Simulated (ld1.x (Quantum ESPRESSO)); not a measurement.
**P: a TM potential and its near relatives**

Aim: generate and test one potential in full, then change a few of its settings and see what happens to hardness, ghosts and transferability.

Program: ld1.x (Quantum ESPRESSO) 7.5. Reference atom: LDA (PZ), non-relativistic, spherical and spin-unpolarised. All values are calculated.

1 further run of the same task is left out (set aside as unsound or not needed).

## Step 1: The design

Typed settings, in words:

* element: phosphorus (P, Z = 15)
* type: norm-conserving Troullier–Martins (Kleinman–Bylander form)
* frozen core: [Ne]
* valence charge: 5
* reference configuration: 3s2 3p1 (charge +2)
* partial waves: 3p (bound): rc 1.15 bohr; 3d channel at -0.1 Ry: rc 1.55 bohr; 3s (bound): rc 1.60 bohr
* local potential: the s channel
* core correction: not asked for

The outer shells as boxes (Hund's rule for the drawing; the calculation is spin-unpolarised):

```
[Ne] core
3s [↑↓]
3p [↑ ][  ][  ]
```

The nodes and maxima of the atom's own shells, from an earlier all-electron run, set the scale for the radii.

All-electron outer shells of the reference configuration (LDA (PZ), non-relativistic, ld1.x):

```
shell  level (eV)  outermost node (bohr)  outermost maximum (bohr)
   3s      -33.92                   0.66                      1.52
   3p      -24.41                   0.63                      1.68
   3d      -12.13                      –                      2.13
   4f       -3.91                      –                      6.08
```

## Step 2: Generation of the first potential

P.in reads:

```
 &input
   title='P', zed=15., rel=0, dft='PZ', iswitch=3,
   config='[Ne] 3s2 3p1 3d-2',
   nld=3, rlderiv=1.75, eminld=-4.0, emaxld=5.0, deld=0.02
 /
 &inputp
   pseudotype=2, tm=.true., lloc=0,
   nlcc=.false.,
   file_pseudopw='P.UPF', file_wfcaegen='ae.wfc', file_wfcncgen='nc.wfc', file_beta='beta', file_chi='chi'
 /
3
3P  2  1   1.00   0.00  1.15  1.15  0.0
3D  3  2  -2.00  -0.10  1.55  1.55  0.0
3S  1  0   2.00   0.00  1.60  1.60  0.0
 &test
   configts(1)='3s2 3p1'
 /
```

On the command line:

```bash
$ ld1.x < P.in > P.out
```

Output in P.out (without the banner and most projector matrices):

```text
     Program LD1 v.7.5
     --------------------------- All-electron run ----------------------------

     P

     atomic number is 15.00
     dft =PZ   lsd =0 sic =0 latt =0  beta=0.20 tr2=1.0E-14
     Exchange-correlation= PZ
                           (   1   1   0   0   0   0   0)
     mesh =1147 r(mesh) = 101.18493 a.u. xmin = -7.00 dx = 0.01250
     1 Ry =  13.60569312 eV

     n l     nl                  e(Ry)          e(Ha)          e(eV)
     1 0     1S 1( 2.00)      -153.9047       -76.9523     -2093.9795
     2 0     2S 1( 2.00)       -14.3866        -7.1933      -195.7394
     2 1     2P 1( 6.00)       -10.8863        -5.4432      -148.1161
     3 0     3S 1( 2.00)        -2.4932        -1.2466       -33.9214
     3 1     3P 1( 1.00)        -1.7938        -0.8969       -24.4062

     final scf error:  8.0E-15 reached in  16 iterations

     Etot =    -677.741116 Ry,    -338.870558 Ha,   -9221.137637 eV

     Ekin =     676.309392 Ry,     338.154696 Ha,    9201.658044 eV
     Encl =   -1594.410683 Ry,    -797.205341 Ha,  -21693.062463 eV
     Eh   =     282.694853 Ry,     141.347427 Ha,    3846.259422 eV
     Exc  =     -42.334678 Ry,     -21.167339 Ha,    -575.992640 eV

     normalization and overlap integrals

     s(1S/1S) =  1.000000  <r> =   0.1043  <r2> =    0.0146  r(max) =   0.0684
     s(2S/2S) =  1.000000  <r> =   0.5233  <r2> =    0.3264  r(max) =   0.4240
     s(2P/2P) =  1.000000  <r> =   0.4856  <r2> =    0.2960  r(max) =   0.3559
     s(3S/3S) =  1.000000  <r> =   1.7456  <r2> =    3.4971  r(max) =   1.5173
     s(3P/3P) =  1.000000  <r> =   1.9654  <r2> =    4.4883  r(max) =   1.6769

     ------------------------ End of All-electron run ------------------------

     --------------------- Generating NC pseudopotential ---------------------

      Generating local pot.: lloc=0, matching radius rcloc =   1.6000

      Wfc   3P  rcut= 1.153  Using Troullier-Martins method

      Wfc   3D  rcut= 1.556  Using Troullier-Martins method

     ------------------- End of pseudopotential generation -------------------

     [... the all-electron block is printed once more ...]


     Computing logarithmic derivative in   1.75193
     Computing logarithmic derivative in   1.75193
     Computing the partial wave expansion
       no projector for channel:   0
     R is outside the sphere for l=    1 j= 0.00
     R is outside the sphere for l=    2 j= 0.00

     ---------------------- Testing the pseudopotential ----------------------

     P

     atomic number is 15.00   valence charge is  5.00
     dft =PZ   lsd =0 sic =0 latt =0  beta=0.20 tr2=1.0E-14
     mesh =1147 r(mesh) = 101.18493 xmin = -7.00 dx = 0.01250

     n l     nl             e AE (Ry)        e PS (Ry)    De AE-PS (Ry)
     1 0     3S   1( 2.00)       -2.49318       -2.49318        0.00000
     2 1     3P   1( 1.00)       -1.79382       -1.79382       -0.00000

     eps = 2.4E-18  iter =  9

     Etot =    -677.741116 Ry,    -338.870558 Ha,   -9221.137637 eV
     Etotps =   -10.685392 Ry,      -5.342696 Ha,    -145.382168 eV

     Ekin =       3.259757 Ry,       1.629879 Ha,      44.351257 eV
     Encl =     -16.173428 Ry,      -8.086714 Ha,    -220.050699 eV
     Ehrt =       4.436608 Ry,       2.218304 Ha,      60.363122 eV
     Ecxc =      -1.747621 Ry,      -0.873810 Ha,     -23.777593 eV
     Epseu=      -0.460708 Ry,      -0.230354 Ha,      -6.268254 eV

     ---------------------- End of pseudopotential test ----------------------
```

It took 1.4 s on 1 thread, shared host. This counts the later configuration tests of the new file too.

All-electron and pseudo partial waves u(r) = r·R(r), from the program's wave files:

| r (bohr) | 3s AE | 3s PS | 3p AE | 3p PS |
| --- | --- | --- | --- | --- |
| 0.080 | 0.1877 | 0.0266 | -0.1185 | 0.0162 |
| 0.160 | -0.0739 | 0.0541 | -0.2720 | 0.0602 |
| 0.240 | -0.3039 | 0.0834 | -0.3537 | 0.1198 |
| 0.320 | -0.4077 | 0.1157 | -0.3586 | 0.1796 |
| 0.400 | -0.3985 | 0.1519 | -0.3061 | 0.2270 |
| 0.480 | -0.3119 | 0.1930 | -0.2171 | 0.2571 |
| 0.560 | -0.1806 | 0.2401 | -0.1082 | 0.2739 |
| 0.640 | -0.0293 | 0.2936 | 0.0085 | 0.2860 |
| 0.720 | 0.1248 | 0.3538 | 0.1251 | 0.3028 |
| 0.800 | 0.2711 | 0.4199 | 0.2360 | 0.3319 |
| 0.880 | 0.4029 | 0.4902 | 0.3379 | 0.3778 |
| 0.960 | 0.5172 | 0.5621 | 0.4291 | 0.4397 |
| 1.040 | 0.6126 | 0.6318 | 0.5087 | 0.5098 |
| 1.120 | 0.6893 | 0.6953 | 0.5765 | 0.5765 |
| 1.200 | 0.7483 | 0.7490 | 0.6327 | 0.6327 |
| 1.280 | 0.7909 | 0.7904 | 0.6779 | 0.6779 |
| 1.360 | 0.8188 | 0.8185 | 0.7127 | 0.7127 |
| 1.440 | 0.8339 | 0.8338 | 0.7381 | 0.7381 |
| 1.520 | 0.8378 | 0.8378 | 0.7549 | 0.7549 |
| 1.600 | 0.8322 | 0.8322 | 0.7640 | 0.7640 |
| 1.680 | 0.8188 | 0.8188 | 0.7663 | 0.7663 |
| 1.760 | 0.7991 | 0.7991 | 0.7626 | 0.7626 |
| 1.840 | 0.7742 | 0.7742 | 0.7539 | 0.7539 |
| 1.920 | 0.7455 | 0.7455 | 0.7409 | 0.7409 |
| 2.000 | 0.7139 | 0.7139 | 0.7243 | 0.7243 |
| 2.080 | 0.6803 | 0.6803 | 0.7047 | 0.7047 |

## Step 3: Configuration tests

P.test.in reads:

```
 &input
   title='P', zed=15., rel=0, dft='PZ', iswitch=2,
   config='[Ne] 3s2 3p1 3d-2'
 /
 &test
   file_pseudo='P.UPF', nconf=10,
   configts(1)='3s2 3p1',
   configts(2)='3s2 3p3',
   configts(3)='3s2 3p2',
   configts(4)='3s2 3p0',
   configts(5)='3s0 3p5',
   configts(6)='3s2 3p3.3',
   configts(7)='3s1 3p4',
   configts(8)='3s1 3p0',
   configts(9)='3s2 3p1', lsdts(9)=1,
   configts(10)='3s2 3p3', lsdts(10)=1
 /
```

On the command line:

```bash
$ ld1.x < P.test.in > P.test.out
```

P.test.out, the pseudopotential blocks:

```text
     ---------------------- Testing the pseudopotential ----------------------

     P

     atomic number is 15.00   valence charge is  5.00
     dft =PZ   lsd =0 sic =0 latt =0  beta=0.20 tr2=1.0E-14
     mesh =1147 r(mesh) = 101.18493 xmin = -7.00 dx = 0.01250

     n l     nl             e AE (Ry)        e PS (Ry)    De AE-PS (Ry)
     1 0     3S   1( 2.00)       -2.49318       -2.49318        0.00000
     2 1     3P   1( 1.00)       -1.79382       -1.79382       -0.00000

     eps = 6.2E-18  iter =  9

     Etot =    -677.741116 Ry,    -338.870558 Ha,   -9221.137637 eV
     Etotps =   -10.685392 Ry,      -5.342696 Ha,    -145.382168 eV

     Ekin =       3.259757 Ry,       1.629879 Ha,      44.351257 eV
     Encl =     -16.173428 Ry,      -8.086714 Ha,    -220.050699 eV
     Ehrt =       4.436608 Ry,       2.218304 Ha,      60.363122 eV
     Ecxc =      -1.747621 Ry,      -0.873810 Ha,     -23.777593 eV
     Epseu=      -0.460708 Ry,      -0.230354 Ha,      -6.268254 eV

     ---------------------- End of pseudopotential test ----------------------

     ---------------------- Testing the pseudopotential ----------------------

     P

     [...]
     n l     nl             e AE (Ry)        e PS (Ry)    De AE-PS (Ry)
     1 0     3S   1( 2.00)       -1.02496       -1.02733        0.00236
     2 1     3P   1( 3.00)       -0.41257       -0.41404        0.00147

     eps = 9.2E-16  iter = 11

     Etot =    -679.879536 Ry,    -339.939768 Ha,   -9250.232328 eV
     Etotps =   -12.826860 Ry,      -6.413430 Ha,    -174.518314 eV
     dEtot_ae =      -2.138420 Ry
     dEtot_ps =      -2.141467 Ry,   Delta E=       0.003047 Ry

     [...]
     ---------------------- End of pseudopotential test ----------------------

     ---------------------- Testing the pseudopotential ----------------------

     P

     [...]
     n l     nl             e AE (Ry)        e PS (Ry)    De AE-PS (Ry)
     1 0     3S   1( 2.00)       -1.70830       -1.71081        0.00251
     2 1     3P   1( 2.00)       -1.05237       -1.05428        0.00191

     eps = 2.6E-15  iter =  9

     Etot =    -679.156830 Ry,    -339.578415 Ha,   -9240.399413 eV
     Etotps =   -12.102335 Ry,      -6.051167 Ha,    -164.660655 eV
     dEtot_ae =      -1.415714 Ry
     dEtot_ps =      -1.416943 Ry,   Delta E=       0.001228 Ry

     [...]
     ---------------------- End of pseudopotential test ----------------------

     ---------------------- Testing the pseudopotential ----------------------

     P

     [...]
     n l     nl             e AE (Ry)        e PS (Ry)    De AE-PS (Ry)
     1 0     3S   1( 2.00)       -3.35424       -3.34668       -0.00756  !
     2 1     3P   1( 0.00)       -2.61336       -2.60655       -0.00682  !

     eps = 7.2E-15  iter =  5

     Etot =    -675.543139 Ry,    -337.771570 Ha,   -9191.232644 eV
     Etotps =    -8.490225 Ry,      -4.245113 Ha,    -115.515401 eV
     dEtot_ae =       2.197976 Ry
     dEtot_ps =       2.195167 Ry,   Delta E=       0.002810 Ry

     [...]
     ---------------------- End of pseudopotential test ----------------------

     ---------------------- Testing the pseudopotential ----------------------

     P

     [...]
     n l     nl             e AE (Ry)        e PS (Ry)    De AE-PS (Ry)
     1 0     3S   1( 0.00)       -1.12283       -1.12193       -0.00090
     2 1     3P   1( 5.00)       -0.48985       -0.49072        0.00087

     eps = 5.1E-15  iter = 12

     Etot =    -678.633411 Ry,    -339.316706 Ha,   -9233.277937 eV
     Etotps =   -11.581467 Ry,      -5.790733 Ha,    -157.573884 eV
     dEtot_ae =      -0.892296 Ry
     dEtot_ps =      -0.896075 Ry,   Delta E=       0.003779 Ry

     [...]
     ---------------------- End of pseudopotential test ----------------------

     ---------------------- Testing the pseudopotential ----------------------

     P

     [...]
     n l     nl             e AE (Ry)        e PS (Ry)    De AE-PS (Ry)
     1 0     3S   1( 2.00)       -0.84611       -0.84813        0.00202
     2 1     3P   1( 3.30)       -0.24608       -0.24718        0.00110

     eps = 5.8E-15  iter = 23

     Etot =    -679.977988 Ry,    -339.988994 Ha,   -9251.571829 eV
     Etotps =   -12.925696 Ry,      -6.462848 Ha,    -175.863047 eV
     dEtot_ae =      -2.236872 Ry
     dEtot_ps =      -2.240303 Ry,   Delta E=       0.003431 Ry

     [...]
     ---------------------- End of pseudopotential test ----------------------

     ---------------------- Testing the pseudopotential ----------------------

     P

     [...]
     n l     nl             e AE (Ry)        e PS (Ry)    De AE-PS (Ry)
     1 0     3S   1( 1.00)       -1.07608       -1.07701        0.00092
     2 1     3P   1( 4.00)       -0.45283       -0.45409        0.00126

     eps = 7.3E-15  iter = 10

     Etot =    -679.261607 Ry,    -339.630804 Ha,   -9241.824978 eV
     Etotps =   -12.208632 Ry,      -6.104316 Ha,    -166.106895 eV
     dEtot_ae =      -1.520492 Ry
     dEtot_ps =      -1.523239 Ry,   Delta E=       0.002748 Ry

     [...]
     ---------------------- End of pseudopotential test ----------------------

     ---------------------- Testing the pseudopotential ----------------------

     P

     [...]
     n l     nl             e AE (Ry)        e PS (Ry)    De AE-PS (Ry)
     1 0     3S   1( 1.00)       -4.30224       -4.26883       -0.03340  !
     2 1     3P   1( 0.00)       -3.52188       -3.49445       -0.02742  !

     eps = 2.6E-15  iter =  5

     Etot =    -671.716513 Ry,    -335.858257 Ha,   -9139.168747 eV
     Etotps =    -4.681871 Ry,      -2.340936 Ha,     -63.700101 eV
     dEtot_ae =       6.024602 Ry
     dEtot_ps =       6.003521 Ry,   Delta E=       0.021081 Ry

     [...]
     ---------------------- End of pseudopotential test ----------------------

     ---------------------- Testing the pseudopotential ----------------------

     P

     [...]
     n l     nl             e AE (Ry)        e PS (Ry)    De AE-PS (Ry)
     1 0     3S   1( 1.00)       -2.52942       -2.53399        0.00457
     2 1     3P   1( 1.00)       -1.82806       -1.83163        0.00357
     1 0     3S   2( 1.00)       -2.44630       -2.43898       -0.00732  !
     2 1     3P   2( 0.00)       -1.74933       -1.74343       -0.00590  !

     eps = 2.3E-15  iter =  9

     Etot =    -677.760604 Ry,    -338.880302 Ha,   -9221.402784 eV
     Etotps =   -10.707219 Ry,      -5.353610 Ha,    -145.679137 eV
     dEtot_ae =      -0.019488 Ry
     dEtot_ps =      -0.021827 Ry,   Delta E=       0.002339 Ry

     [...]
     ---------------------- End of pseudopotential test ----------------------

     ---------------------- Testing the pseudopotential ----------------------

     P

     [...]
     n l     nl             e AE (Ry)        e PS (Ry)    De AE-PS (Ry)
     1 0     3S   1( 1.00)       -1.07755       -1.08448        0.00693  !
     2 1     3P   1( 3.00)       -0.46019       -0.46398        0.00380
     1 0     3S   2( 1.00)       -0.90644       -0.89338       -0.01306  !
     2 1     3P   2( 0.00)       -0.30755       -0.29945       -0.00810  !

     eps = 4.4E-15  iter = 11

     Etot =    -679.990518 Ry,    -339.995259 Ha,   -9251.742310 eV
     Etotps =   -12.946869 Ry,      -6.473434 Ha,    -176.151121 eV
     dEtot_ae =      -2.249402 Ry
     dEtot_ps =      -2.261476 Ry,   Delta E=       0.012074 Ry

     [...]
     ---------------------- End of pseudopotential test ----------------------
```

Energies count from the reference configuration 3s2 3p1; the error is all-electron less pseudo. Spin-polarised rows fill open shells by Hund's rule and count from the unpolarised reference.

```csv
valence configuration,charge,ΔE all-electron (eV),error AE − PS (meV)
3s2 3p3,0,-29.095,+41
3s2 3p2,+1,-19.262,+17
3s2 3p0,+3,29.905,+38
3s0 3p5,0,-12.140,+51
3s2 3p3.3,-0.3,-30.434,+47
3s1 3p4,0,-20.687,+37
3s1 3p0,+4,81.969,+287
3s2 3p1 (spin-polarised),+2,-0.265,+32
3s2 3p3 (spin-polarised),0,-30.605,+164
```

(Continued in part 2 of 2.)
